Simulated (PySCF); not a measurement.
# CH6O3Si2: electronic excitations at several levels of theory, part 2 of 2

PySCF 2.14.0. Atoms count from 0. The steps go on from the part before.

## (9) Excited states and response: CAM-B3LYP/def2-SVPD

Job settings and geometry (Å):

```
{"job": {"kind": "uv", "xc": "CAM-B3LYP", "basis": "def2-SVPD", "ip": true}, "charge": 0, "multiplicity": 1}
O      0.967847     1.291992     0.481950
C      1.482225     0.247207     0.162850
O      2.799529     0.037801     0.231288
Si     0.425549    -1.227787    -0.482675
O     -1.125473    -0.690007    -0.422201
Si    -2.061828     0.587050     0.115968
H      3.205338     0.856127     0.569268
H      0.827507    -1.547789    -1.879424
H      0.636400    -2.407141     0.401562
H     -1.814889     1.808693    -0.699446
H     -3.480816     0.163217    -0.065891
H     -1.820019     0.854926     1.561822
```

Level: TDDFT CAM-B3LYP/def2-SVPD, vertical, gas phase, core orbitals frozen in the response.

Log:

```text
coarse grid: 11312 points
cycle   1  E = -845.6393073739  dE =  7.031e-01  |g| = 1.115e+00  |ddm| = 4.321e+00
cycle   2  E = -845.3316262782  dE =  3.077e-01  |g| = 1.731e+00  |ddm| = 2.511e+00
cycle   3  E = -845.8749722670  dE = -5.433e-01  |g| = 1.916e-01  |ddm| = 1.461e+00
cycle   4  E = -845.8803018386  dE = -5.330e-03  |g| = 9.550e-02  |ddm| = 2.309e-01
cycle   5  E = -845.8819284201  dE = -1.627e-03  |g| = 1.403e-02  |ddm| = 9.800e-02
cycle   6  E = -845.8819641430  dE = -3.572e-05  |g| = 7.516e-03  |ddm| = 2.180e-02
cycle   7  E = -845.8819744835  dE = -1.034e-05  |g| = 1.114e-03  |ddm| = 8.357e-03
cycle   8  E = -845.8819749738  dE = -4.903e-07  |g| = 4.648e-04  |ddm| = 3.001e-03
final grid: 100920 points
cycle   9  E = -846.0153746413  dE = -1.414e-05  |g| = 1.675e-03  |ddm| = 3.584e-02
cycle  10  E = -846.0153742157  dE =  4.255e-07  |g| = 2.397e-03  |ddm| = 4.369e-03
cycle  11  E = -846.0153752445  dE = -1.029e-06  |g| = 2.635e-04  |ddm| = 1.898e-03
cycle  12  E = -846.0153752553  dE = -1.077e-08  |g| = 1.875e-04  |ddm| = 3.850e-04
cycle  13  E = -846.0153752620  dE = -6.748e-09  |g| = 3.541e-05  |ddm| = 2.170e-04
cycle  14  E = -846.0153752624  dE = -3.238e-10  |g| = 1.170e-05  |ddm| = 5.223e-05
converged SCF energy = -846.0153752624

Static polarisability (au): isotropic 74.592, principal 62.558 76.594 84.624

Singlet excitations
state   eV       nm        f      main configurations
  1   5.1592    240.3   0.00280   H->L 0.88
  2   7.1703    172.9   0.00693   H->L+1 0.78
  3   7.3898    167.8   0.03492   H-1->L 0.42, H-1->L+1 0.39
  4   7.4170    167.2   0.06875   H->L+2 0.51, H-1->L+1 0.25
  5   7.4683    166.0   0.01622   H-1->L 0.51, H-1->L+1 0.25, H->L+2 0.14
  6   7.7425    160.1   0.00192   H-5->L 0.45, H-2->L 0.41
  7   7.9092    156.8   0.01659   H-2->L+1 0.59, H->L+3 0.09, H->L+6 0.08
  8   8.2264    150.7   0.01613   H->L+3 0.26, H-3->L 0.21, H->L+4 0.18
  9   8.3227    149.0   0.16534   H-3->L 0.40, H->L+3 0.24, H->L+4 0.13
 10   8.3676    148.2   0.03079   H-1->L+4 0.19, H-2->L 0.19, H-1->L+2 0.12

Triplet excitations (Tamm-Dancoff, eV): 4.4801 5.8139 6.8915 7.0362
Vertical ionisation energy (delta-SCF) = 10.3583 eV
```

Wall time 2.7 min (1 thread of Arm Neoverse V1, shared host); peak memory 0.96 GiB.

This run: HOMO -9.53 eV, LUMO 0.22 eV; lowest singlet 5.16 eV.

## (10) Excited states and response: wB97X-D/def2-SVPD

Same as in step 9 but for these lines:

```diff
@@ -1,2 +1,2 @@
-{"job": {"kind": "uv", "xc": "CAM-B3LYP", "basis": "def2-SVPD", "ip": true}, "charge": 0, "multiplicity": 1}
+{"job": {"kind": "uv", "xc": "wB97X-D", "basis": "def2-SVPD", "ip": true}, "charge": 0, "multiplicity": 1}
 O      0.967847     1.291992     0.481950
```

With the program's defaults for keys left out, this is: TDDFT wB97X-D/def2-SVPD, vertical, gas phase, core orbitals frozen in the response.

Log:

```text
coarse grid: 11312 points
cycle   1  E = -845.6243751292  dE =  6.830e-01  |g| = 1.116e+00  |ddm| = 4.255e+00
cycle   2  E = -845.4240919421  dE =  2.003e-01  |g| = 1.568e+00  |ddm| = 2.402e+00
cycle   3  E = -845.8663513310  dE = -4.423e-01  |g| = 1.626e-01  |ddm| = 1.316e+00
cycle   4  E = -845.8701999402  dE = -3.849e-03  |g| = 8.463e-02  |ddm| = 2.132e-01
cycle   5  E = -845.8715114043  dE = -1.311e-03  |g| = 1.200e-02  |ddm| = 1.026e-01
cycle   6  E = -845.8715445844  dE = -3.318e-05  |g| = 6.442e-03  |ddm| = 2.948e-02
cycle   7  E = -845.8715528324  dE = -8.248e-06  |g| = 1.275e-03  |ddm| = 1.035e-02
final grid: 100920 points
cycle   8  E = -845.9984754025  dE = -6.273e-05  |g| = 4.703e-03  |ddm| = 1.140e-01
cycle   9  E = -845.9984763604  dE = -9.579e-07  |g| = 4.833e-03  |ddm| = 1.835e-02
cycle  10  E = -845.9984804788  dE = -4.118e-06  |g| = 4.943e-04  |ddm| = 4.316e-03
cycle  11  E = -845.9984805658  dE = -8.695e-08  |g| = 2.195e-04  |ddm| = 1.667e-03
cycle  12  E = -845.9984805772  dE = -1.145e-08  |g| = 1.424e-04  |ddm| = 4.121e-04
cycle  13  E = -845.9984805816  dE = -4.391e-09  |g| = 2.543e-05  |ddm| = 2.183e-04
cycle  14  E = -845.9984805819  dE = -3.135e-10  |g| = 9.709e-06  |ddm| = 7.982e-05
converged SCF energy = -845.9984805819

Static polarisability (au): isotropic 74.505, principal 62.458 76.410 84.648

Singlet excitations
state   eV       nm        f      main configurations
  1   5.1626    240.2   0.00293   H->L 0.89
  2   7.2341    171.4   0.01035   H->L+1 0.80
  3   7.3668    168.3   0.03213   H-1->L 0.87
  4   7.4958    165.4   0.00376   H-1->L+1 0.86
  5   7.6491    162.1   0.06441   H->L+2 0.62, H-3->L 0.14
  6   7.7220    160.6   0.00434   H-5->L 0.45, H-2->L 0.38
  7   7.9794    155.4   0.02775   H-2->L+1 0.61, H->L+6 0.09
  8   8.3164    149.1   0.05559   H-3->L 0.48, H->L+2 0.14, H->L+4 0.08
  9   8.4014    147.6   0.00376   H-2->L 0.41, H-5->L 0.24, H-7->L 0.20
 10   8.4421    146.9   0.11152   H->L+3 0.24, H->L+4 0.21, H-4->L+1 0.12

Triplet excitations (Tamm-Dancoff, eV): 4.5180 5.8951 6.9904 7.0898
Vertical ionisation energy (delta-SCF) = 10.2862 eV
```

Wall time 2.4 min (1 thread of Arm Neoverse V1, shared host); peak memory 0.94 GiB.

This run: HOMO -10.00 eV, LUMO 0.88 eV; lowest singlet 5.16 eV.

## (11) Ultraviolet spectrum: LC-wPBE/def2-SVPD

Same as in step 10 but for these lines:

```diff
@@ -1,2 +1,2 @@
-{"job": {"kind": "uv", "xc": "wB97X-D", "basis": "def2-SVPD", "ip": true}, "charge": 0, "multiplicity": 1}
+{"job": {"kind": "uv", "xc": "LC-wPBE", "basis": "def2-SVPD", "ip": true}, "charge": 0, "multiplicity": 1}
 O      0.967847     1.291992     0.481950
```

Level: TDDFT LC-wPBE/def2-SVPD, vertical, gas phase, core orbitals frozen in the response.

Log:

```text
coarse grid: 11312 points
cycle   1  E = -845.3451172879  dE =  6.861e-01  |g| = 1.114e+00  |ddm| = 4.255e+00
cycle   2  E = -845.2398335729  dE =  1.053e-01  |g| = 1.418e+00  |ddm| = 2.197e+00
cycle   3  E = -845.5923126155  dE = -3.525e-01  |g| = 1.369e-01  |ddm| = 1.158e+00
cycle   4  E = -845.5950087982  dE = -2.696e-03  |g| = 8.102e-02  |ddm| = 2.009e-01
cycle   5  E = -845.5962439199  dE = -1.235e-03  |g| = 1.088e-02  |ddm| = 1.031e-01
cycle   6  E = -845.5962799734  dE = -3.605e-05  |g| = 5.360e-03  |ddm| = 3.409e-02
cycle   7  E = -845.5962866081  dE = -6.635e-06  |g| = 1.564e-03  |ddm| = 9.240e-03
final grid: 100920 points
cycle   8  E = -845.7540962811  dE = -2.603e-05  |g| = 3.269e-03  |ddm| = 6.025e-02
cycle   9  E = -845.7540965219  dE = -2.408e-07  |g| = 3.478e-03  |ddm| = 7.315e-03
cycle  10  E = -845.7540986184  dE = -2.097e-06  |g| = 4.319e-04  |ddm| = 2.860e-03
cycle  11  E = -845.7540986884  dE = -6.994e-08  |g| = 2.814e-04  |ddm| = 1.264e-03
cycle  12  E = -845.7540987087  dE = -2.031e-08  |g| = 9.721e-05  |ddm| = 4.911e-04
cycle  13  E = -845.7540987114  dE = -2.775e-09  |g| = 2.716e-05  |ddm| = 2.252e-04
cycle  14  E = -845.7540987118  dE = -3.899e-10  |g| = 1.042e-05  |ddm| = 6.956e-05
converged SCF energy = -845.7540987118

Static polarisability (au): isotropic 73.122, principal 61.438 74.674 83.254

Singlet excitations
state   eV       nm        f      main configurations
  1   5.1792    239.4   0.00264   H->L 0.85, H-2->L 0.09
  2   7.6471    162.1   0.01769   H->L+2 0.58, H-3->L 0.10, H->L+1 0.10
  3   7.7904    159.1   0.00162   H-1->L+2 0.60, H-1->L+1 0.19
  4   7.9511    155.9   0.07196   H->L+1 0.45, H-3->L 0.23
  5   8.0928    153.2   0.00306   H-5->L 0.63, H-2->L 0.12, H-6->L 0.10
  6   8.2143    150.9   0.02792   H-1->L 0.70
  7   8.3062    149.3   0.06225   H-2->L+2 0.24, H-2->L+1 0.13, H->L+1 0.11
  8   8.5887    144.4   0.12581   H-3->L 0.41, H->L+2 0.21, H->L+1 0.09
  9   8.6695    143.0   0.00103   H-4->L+2 0.33, H-1->L+6 0.19, H-1->L+5 0.18
 10   8.9131    139.1   0.08794   H->L+5 0.52, H->L+3 0.28

Triplet excitations (Tamm-Dancoff, eV): 4.4433 5.8430 7.2691 7.3058
Vertical ionisation energy (delta-SCF) = 10.5353 eV
```

Wall time 2.7 min (1 thread of Arm Neoverse V1, shared host); peak memory 0.94 GiB.

Key values: HOMO -10.80 eV, LUMO 1.46 eV; lowest singlet 5.18 eV.

## (12) Excited states and response: PBE0/6-31G*

Same as in step 11 but for these lines:

```diff
@@ -1,2 +1,2 @@
-{"job": {"kind": "uv", "xc": "LC-wPBE", "basis": "def2-SVPD", "ip": true}, "charge": 0, "multiplicity": 1}
+{"job": {"kind": "uv", "xc": "PBE0", "basis": "6-31G*"}, "charge": 0, "multiplicity": 1}
 O      0.967847     1.291992     0.481950
```

Method: TDDFT PBE0/6-31G*, vertical, gas phase, core orbitals frozen in the response.

Log:

```text
coarse grid: 11312 points
cycle   1  E = -845.7138269817  dE =  7.452e-01  |g| = 1.081e+00  |ddm| = 3.266e+00
cycle   2  E = -845.1497347782  dE =  5.641e-01  |g| = 2.006e+00  |ddm| = 2.209e+00
cycle   3  E = -845.9195512992  dE = -7.698e-01  |g| = 3.075e-01  |ddm| = 1.625e+00
cycle   4  E = -845.9359790237  dE = -1.643e-02  |g| = 1.132e-01  |ddm| = 2.864e-01
cycle   5  E = -845.9382537063  dE = -2.275e-03  |g| = 2.704e-02  |ddm| = 9.110e-02
cycle   6  E = -845.9384000146  dE = -1.463e-04  |g| = 8.722e-03  |ddm| = 2.798e-02
cycle   7  E = -845.9384135973  dE = -1.358e-05  |g| = 1.945e-03  |ddm| = 6.662e-03
cycle   8  E = -845.9384144496  dE = -8.523e-07  |g| = 4.092e-04  |ddm| = 2.089e-03
final grid: 100920 points
cycle   9  E = -845.8705776580  dE = -9.500e-07  |g| = 9.084e-03  |ddm| = 1.306e-02
cycle  10  E = -845.8705460720  dE =  3.159e-05  |g| = 1.577e-02  |ddm| = 1.553e-02
cycle  11  E = -845.8705923180  dE = -4.625e-05  |g| = 1.871e-03  |ddm| = 1.061e-02
cycle  12  E = -845.8705930015  dE = -6.835e-07  |g| = 1.348e-04  |ddm| = 1.349e-03
cycle  13  E = -845.8705930046  dE = -3.159e-09  |g| = 6.834e-05  |ddm| = 1.680e-04
cycle  14  E = -845.8705930055  dE = -8.231e-10  |g| = 2.370e-05  |ddm| = 5.882e-05
converged SCF energy = -845.8705930055

Static polarisability (au): isotropic 59.324, principal 47.427 61.092 69.453

Singlet excitations
state   eV       nm        f      main configurations
  1   5.2493    236.2   0.00449   H->L 0.95
  2   6.8083    182.1   0.00672   H->L+1 0.92
  3   7.0940    174.8   0.01987   H-1->L 0.97
  4   7.3314    169.1   0.00148   H-1->L+1 0.92
  5   7.4193    167.1   0.00206   H-2->L 0.81, H-5->L 0.09
  6   7.7876    159.2   0.00122   H-2->L+1 0.66, H->L+2 0.17, H-3->L 0.09
  7   8.0554    153.9   0.00944   H->L+2 0.59, H-2->L+1 0.25, H-3->L 0.09
  8   8.1440    152.2   0.00214   H-5->L 0.78, H-2->L 0.10, H-7->L 0.09
  9   8.2634    150.0   0.04083   H->L+3 0.44, H-4->L 0.23, H-3->L 0.17
 10   8.4463    146.8   0.10945   H->L+3 0.41, H-3->L 0.29

Triplet excitations (Tamm-Dancoff, eV): 4.5258 5.7563 6.5142 6.8652
```

Run time: 11 s. Hardware: 1 thread of Arm Neoverse V1, shared host; peak memory 0.82 GiB.

This run: HOMO -7.76 eV, LUMO -0.39 eV; lowest singlet 5.25 eV.

## (13) Side by side: electronic excitations

Excitations and ground-state properties, with basis size and wall time:

```tsv
run	lowest singlet (eV)	brightest (eV)	f	gap (eV)	α (Å³)	μ (D)	functions	time
HF/def2-SVPD	5.72	9.86	0.235	13.89	9.97	1.69	185	42 s
LDA/def2-SVPD	4.79	6.33	0.093	4.48	12.08	1.60	185	2.2 min
PBE/def2-SVPD	4.86	6.24	0.098	4.58	11.86	1.56	185	2.6 min
B3LYP/def2-SVPD	5.07	6.93	0.100	6.65	11.27	1.57	185	2.8 min
PBE0/def2-SVPD	5.10	7.20	0.092	7.12	11.18	1.58	185	2.5 min
BHandHLYP/def2-SVPD	5.31	7.87	0.100	9.75	10.64	1.60	185	2.3 min
CAM-B3LYP/def2-SVPD	5.16	8.32	0.165	9.75	11.05	1.58	185	2.7 min
wB97X-D/def2-SVPD	5.16	8.44	0.112	10.88	11.04	1.60	185	2.4 min
LC-wPBE/def2-SVPD	5.18	8.59	0.126	12.26	10.84	1.59	185	2.7 min
PBE0/6-31G*	5.25	8.45	0.109	7.37	8.79	1.56	104	11 s
```

## (14) Outcome

The summary covers parts 1 to 2.

| quantity | value |
| --- | --- |
| point group | C1 |
| rotational constants (main isotopes) | 4.22, 1.45, 1.11 GHz |
| lowest singlet (HF/def2-SVPD) | 5.72 eV (217 nm), f = 0.005 |
| brightest single state of those computed | state 9, 9.86 eV, f = 0.235 |
| lowest triplet | 4.94 eV |
| vertical ionisation energy (ΔSCF) | 9.40 eV |
| range of the lowest singlet | 4.79 to 5.72 eV |

What this shows: Single values in the summary come from the first run of each kind that ended normally (HF/def2-SVPD), which need not be the best level. Over 10 steps the energy fell by 0.289 eV; of the close pairs, Si5–H9 changed most, 1.447 to 1.489 Å. No frequency check was run at this level, so the end point may be a saddle. The first singlet state (HOMO→LUMO+3 0.60, HOMO−2→LUMO+3 0.16) lies at 5.72 eV and is weak; of the 10 states computed, the strongest absorption comes from state 9 at 9.86 eV. The lowest triplet lies 0.78 eV below the lowest singlet (triplets in Tamm-Dancoff, singlets in full TDDFT). At HF/def2-SVPD, the highest states lie near or above the ionisation energy, where they hang on the basis. ΔSCF puts the ionisation energy at 9.40 eV, 2.42 eV below −ε(HOMO). The lowest singlet runs from 4.79 eV (LDA/def2-SVPD) to 5.72 eV (HF/def2-SVPD), while the orbital gap spans 4.48 to 13.89 eV. The lowest state need not be the same one in every run. The runs solved for a few states only, so the brightest column depends on that window.
